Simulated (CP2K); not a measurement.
# MoN3H4F (SMILES [NH]=[Mo](=[NH])([NH2])[F]) at GFN2-xTB

Aim: the energy change on altering one bond length of MoN3H4F at GFN2-xTB, from 2 runs. 

Program for the calculation: CP2K 2026.2.

4 further runs of the same task are left out: 2 that didn't finish, 2 set aside as unsound or not needed.

## 1. Starting point

MoN3H4F: 9 atoms, total charge 0, spin state singlet. As SMILES, `[NH]=[Mo](=[NH])([NH2])[F]`. Geometry: relaxed at PBE0-D4/def2-TZVP. This is one conformer, not always the lowest.

Bond lengths: N1–Mo2 1.724 Å, Mo2–N3 1.724 Å, Mo2–N4 1.929 Å, Mo2–F5 1.871 Å, N1–H6 1.011 Å, N3–H7 1.011 Å, N4–H8 1.008 Å, N4–H9 1.008 Å. Some angles: N1–Mo2–N3 111.9°, N1–Mo2–N4 106.7°, N1–Mo2–F5 109.5°, N3–Mo2–N4 106.7°, N3–Mo2–F5 109.5°, N4–Mo2–F5 112.5°, Mo2–N1–H6 154.9°, Mo2–N3–H7 154.9°, Mo2–N4–H8 122.8°, Mo2–N4–H9 122.8°.

## 2. Energy and forces at GFN2-xTB

Input file qs.inp:

```
&global
  project_name qs
  run_type ENERGY_FORCE
  print_level MEDIUM
&end global
&force_eval
  method QUICKSTEP
  &dft
    charge 0
    multiplicity 1
    ! Quickstep
    &qs
      method XTB
      eps_default 1.0E-10
      &xtb
        gfn_type TBLITE
        &tblite
          method GFN2
        &end tblite
        check_atomic_charges F
      &end xtb
    &end qs
    &poisson
      periodic NONE
      poisson_solver ANALYTIC
    &end poisson
    ! SCF settings
    &scf
      scf_guess ATOMIC
      eps_scf 1.0E-06
      max_scf 150
      added_mos 4
      &diagonalization
        algorithm STANDARD
      &end diagonalization
      &mixing
        method DIRECT_P_MIXING
        alpha 0.4
      &end mixing
      &smear ON
        method FERMI_DIRAC
        electronic_temperature [K] 300
      &end smear
    &end scf
    &print
      &moments
        periodic F
        reference COM
        max_moment 1
      &end moments
      &mo ON
        energies T
        occupation_numbers T
        ndigits 6
        &each
          qs_scf 0
        &end each
        add_last NUMERIC
      &end mo
      &hirshfeld OFF
      &end hirshfeld
    &end print
  &end dft
  ! structure
  &subsys
    ! box in angstrom
    &cell
      abc [angstrom] 12.2 12.6 11.6
      periodic NONE
    &end cell
    &coord
      N     -0.521400     1.638700    -0.001800
      Mo    -0.020200     0.071300    -0.515700
      N      1.687400    -0.131800    -0.392600
      N     -0.817400    -1.193800     0.703500
      F     -0.556800    -0.206700    -2.286900
      H     -0.378300     2.579600     0.338000
      H      2.632300     0.166800    -0.194700
      H     -0.324600    -2.001600     1.052100
      H     -1.612600    -0.968900     1.281300
    &end coord
    &topology
      &center_coordinates
      &end center_coordinates
    &end topology
  &end subsys
  &print
    &forces ON
    &end forces
  &end print
&end force_eval
```

Run with:

```console
OMP_NUM_THREADS=1 cp2k.psmp qs.inp > qs.out
```

Output:

```text
CP2K| version string:                                       CP2K version 2026.2
 CP2K| Input file name                                                    qs.inp

 GLOBAL| Basis set file name                                           BASIS_SET
 GLOBAL| Potential file name                                           POTENTIAL
 GLOBAL| Coordinate file name                                      __STD_INPUT__
 GLOBAL| Method name                                                        CP2K
 GLOBAL| Project name                                                         qs
 GLOBAL| Run type                                                   ENERGY_FORCE
 GLOBAL| FFT library                                                       FFTW3
 GLOBAL| Diagonalization library                                       ScaLAPACK
 GLOBAL| Global print level                                               MEDIUM
 GLOBAL| Total number of message passing processes                             1
 GLOBAL| Number of threads for this process                                    1
 GLOBAL| CPU model name                          Intel(R) Xeon(R) Platinum 8488C

 CELL| Volume [angstrom^3]:                                          1783.152000
 CELL| Vector a [angstrom]:      12.200     0.000     0.000   |a| =    12.200000
 CELL| Vector b [angstrom]:       0.000    12.600     0.000   |b| =    12.600000
 CELL| Vector c [angstrom]:       0.000     0.000    11.600   |c| =    11.600000
 CELL| Angle (b,c), alpha [degree]:                                    90.000000
 CELL| Angle (a,c), beta  [degree]:                                    90.000000
 CELL| Angle (a,b), gamma [degree]:                                    90.000000
 CELL| Numerically orthorhombic:                                             YES
 CELL| Periodicity                                                          NONE

 GENERATE|  Preliminary Number of Bonds generated:                             0
 GENERATE|  Achieved consistency in connectivity generation.

                  #####   #####        #     #   #     #       #
                 #     # #     #      #    ##### #     #   # #####  ####
                 #     # #           #       #   ###   #       #   #    #
                 #     #  #####     #        #   #  #  #   #   #   ######
                 #   # #       #   #         #   #   # #   #   #   #
                 #    #  #     #  #          #   #  #  # # #   #    #   #
                  #### #  #####  #           #   ###   ##  #   #     ###

                                   GFN2-xTB
                                 Version 0.0

 xTB| Parameter file                                             xTB1_parameters
 xTB| Basis expansion STO-NG                                                   6
 xTB| Basis expansion STO-NG for Hydrogen                                      4
 xTB| Repulsive pair potential accuracy                               0.1000E-09
 xTB| Repulsive enhancement factor                                      0.000000
 xTB| Halogen interaction potential                                            T
 xTB| Halogen interaction potential cutoff radius                         20.000
 xTB| Nonbonded interactions                                                   F
 xTB| vdW potential type:                                              DFTD3(BJ)
 xTB| D3 Dispersion: Parameter                                         dftd3.dat
 xTB| Huckel constants ks kp kd                        1.850     2.250     2.000
 xTB| Huckel constants ksp k2sh                                  2.080     2.850
 xTB| Mataga-Nishimoto exponent                                            2.000
 xTB| Repulsion potential exponent                                         1.500
 xTB| Coordination number scaling kcn(s) kcn(p) kc     0.006    -0.003    -0.005
 xTB| Electronegativity scaling                                           -0.007
 xTB| Halogen potential scaling kxr kx2                          1.300     0.440
 xTB| SCC mixer:                                                       AUTO
 xTB| tblite accuracy:                                                 1.000E+00
 xTB| tblite SCC mixer damping:                                            0.400
 xTB| tblite SCC mixer iterations:                                           250
 xTB| tblite SCC mixer memory:                                               250
 xTB| tblite SCC mixer solver:                                         GVD
 xTB| tblite SCC mixer omega0:                                         1.000E-02
 xTB| tblite SCC mixer min weight:                                     1.000E+00
 xTB| tblite SCC mixer max weight:                                     1.000E+05
 xTB| tblite SCC mixer weight factor:                                  1.000E-02

 ATOMIC KIND INFORMATION

  1. Atomic kind: N                                     Number of atoms:       3

     Orbital Basis Set                                                 N _STO-4G

       Number of orbital shell sets:                                           2
       Number of orbital shells:                                               2
       Number of primitive Cartesian functions:                                8
       Number of Cartesian basis functions:                                    4
       Number of spherical basis functions:                                    4
       Norm type:                                                              3

     AE Potential information for                                       Nitrogen
       Gaussian exponent of the core charge distribution:               3.555556
       Electronic configuration (s p d ...):                       2   3   0   0

[... 116 lines left out ...]
  Step     Update method      Time    Convergence         Total energy    Change
  ------------------------------------------------------------------------------
     1 TBLite/Diag 0.40E+00    0.0     2.00773902        -3.9091550796 -3.91E+00
     2 TBLite/Diag 0.40E+00    0.0     2.13204161       -11.9288767510 -8.02E+00
     3 TBLite/Diag 0.40E+00    0.0     0.36676200       -15.0117424737 -3.08E+00
     4 TBLite/Diag 0.40E+00    0.0     0.96159845       -16.9182401057 -1.91E+00
     5 TBLite/Diag 0.40E+00    0.0     0.60461512       -17.2753095482 -3.57E-01
     6 TBLite/Diag 0.40E+00    0.0     0.00802719       -17.2808229544 -5.51E-03
     7 TBLite/Diag 0.40E+00    0.0     0.17760949       -17.6034757466 -3.23E-01
     8 TBLite/Diag 0.40E+00    0.0     0.10368940       -17.6399554264 -3.65E-02
     9 TBLite/Diag 0.40E+00    0.0     0.01980973       -17.6441104213 -4.15E-03
    10 TBLite/Diag 0.40E+00    0.0     0.08902443       -17.6272713104  1.68E-02
    11 TBLite/Diag 0.40E+00    0.0     0.04628294       -17.6508646347 -2.36E-02
    12 TBLite/Diag 0.40E+00    0.0     0.03380526       -17.6539938854 -3.13E-03
    13 TBLite/Diag 0.40E+00    0.0     0.00800409       -17.6525087216  1.49E-03
    14 TBLite/Diag 0.40E+00    0.0     0.00132884       -17.6522559469  2.53E-04
    15 TBLite/Diag 0.40E+00    0.0     0.00113443       -17.6526227000 -3.67E-04
    16 TBLite/Diag 0.40E+00    0.0     0.00204735       -17.6523894270  2.33E-04
    17 TBLite/Diag 0.40E+00    0.0     0.00110166       -17.6520312893  3.58E-04
    18 TBLite/Diag 0.40E+00    0.0     0.00033350       -17.6520913879 -6.01E-05
    19 TBLite/Diag 0.40E+00    0.0     0.00006594       -17.6520895631  1.82E-06
    20 TBLite/Diag 0.40E+00    0.0     0.00001966       -17.6520854970  4.07E-06
    21 TBLite/Diag 0.40E+00    0.0     0.00001982       -17.6520927022 -7.21E-06
    22 TBLite/Diag 0.40E+00    0.0     0.00000519       -17.6520919079  7.94E-07
    23 TBLite/Diag 0.40E+00    0.0     0.00000444       -17.6520908438  1.06E-06
    24 TBLite/Diag 0.40E+00    0.0     0.00000147       -17.6520903469  4.97E-07
    25 TBLite/Diag 0.40E+00    0.0     0.00000056       -17.6520901498  1.97E-07

  *** SCF run converged in    25 steps ***

  Core Hamiltonian energy:                                    -17.91729350564677
  Repulsive potential energy:                                   0.15167587084455
  Electrostatic energy:                                         0.11911980888981
  Self-consistent dispersion energy:                           -0.00560018661978
  Non-self consistent dispersion energy:                        0.00000786270825
  Correction for halogen bonding:                               0.00000000000000
  Electronic entropic energy:                                  -0.00000000000000
  Fermi energy:                                                -0.27920525208899

  Total energy:                                               -17.65209014982396
  Total energy (extrapolated to T->0):                        -17.65209014982396

 MULLIKEN POPULATION ANALYSIS

  # Atom   Element   Kind        Atomic population                    Net charge
       1     N          1                 5.493560                     -0.493560
       3     N          1                 5.493574                     -0.493574
       4     N          1                 5.410998                     -0.410998
[... 5 lines of this table left out ...]
       9     H          4                 0.792526                      0.207474
 # Total charge                          32.000000                     -0.000000

 TB_DIPOLE| Dipole type                                             non-periodic
 TB_DIPOLE| Ref. Point [Bohr]      10.47800280      11.44217607      10.89994156
 TB_DIPOLE| Moment [a.u.]          -0.04418115      -0.35631702       1.36302898
 TB_DIPOLE| Moment [Debye]         -0.11229727      -0.90566744       3.46447376
 TB_DIPOLE| Derivative [a.u.]       0.00000000       0.00000000       0.00000000

 MO| EIGENVALUES AND OCCUPATION NUMBERS
 MO|
 MO|  Index      Eigenvalue [a.u.]        Eigenvalue [eV]             Occupation
 MO|      1              -0.804302             -21.886181               2.000000
 MO|      2              -0.647693             -17.624611               2.000000
 MO|      3              -0.591109             -16.084880               2.000000
[... 25 lines of this table left out ...]
 MO|     29               0.553602              15.064277               0.000000
 MO| Sum:                                                              32.000000
 MO| E(Fermi):           -0.279205 a.u.         -7.597561 eV
 MO| Band gap:            0.122446 a.u.          3.331923 eV

 ENERGY| Total FORCE_EVAL ( QS ) energy [hartree]            -17.652090149823955

 FORCES| Atomic forces [hartree/bohr]
 FORCES|   Atom     x               y               z               |f|
 FORCES|      1 -1.48809845E-03  1.01659688E-02  3.93036917E-03   1.10004164E-02
 FORCES|      2 -1.26860232E-02 -1.27223393E-02 -1.45423377E-02   2.31143394E-02
 FORCES|      3  1.07887464E-02  2.91314824E-04  1.70230476E-03   1.09261042E-02
[... 6 lines of this table left out ...]
 FORCES| Sum     2.08166817E-17  6.93889390E-18  2.25514052E-17
 FORCES| Total atomic force                                       3.14650340E-17

 MEMORY| Estimated peak process memory [MiB]                                 189

 -------------------------------------------------------------------------------
 ----                             MULTIGRID INFO                            ----
 -------------------------------------------------------------------------------
 total grid count     :           930              cutoff [a.u.]            1.00

 -------------------------------------------------------------------------------
 -                                                                             -
 -                                T I M I N G                                  -
 -                                                                             -
 -------------------------------------------------------------------------------
 SUBROUTINE                       CALLS  ASD         SELF TIME        TOTAL TIME
                                MAXIMUM       AVERAGE  MAXIMUM  AVERAGE  MAXIMUM
 CP2K                                 1  1.0    0.004    0.004    0.058    0.058
 qs_forces                            1  2.0    0.000    0.000    0.050    0.050
 qs_energies                          1  3.0    0.000    0.000    0.047    0.047
 scf_env_do_scf                       1  4.0    0.000    0.000    0.043    0.043
 scf_env_do_scf_inner_loop           25  5.0    0.004    0.004    0.043    0.043
 qs_scf_new_mos                      25  6.0    0.000    0.000    0.031    0.031
 cp_dbcsr_plus_fm_fm_t               27  7.9    0.000    0.000    0.016    0.016
 calculate_dm_sparse                 26  7.0    0.000    0.000    0.015    0.015
 dbcsr_multiply_generic              27  8.9    0.001    0.001    0.012    0.012
 copy_dbcsr_to_fm                    51  7.4    0.000    0.000    0.007    0.007
 dbcsr_complete_redistribute        105  9.2    0.003    0.003    0.007    0.007
 eigensolver                         26  7.0    0.001    0.001    0.007    0.007
 make_m2s                            54  9.9    0.000    0.000    0.006    0.006
 rebuild_ks_matrix                   26  6.9    0.000    0.000    0.006    0.006
 build_tblite_ks_matrix              26  7.9    0.006    0.006    0.006    0.006
 -------------------------------------------------------------------------------

 -------------------------------------------------------------------------------
```

Run time: 0.92 s. Hardware: 1 thread of Intel Xeon Platinum 8488C (Sapphire Rapids), shared host; peak memory 0.19 GiB.

[end of part 1 of 2]
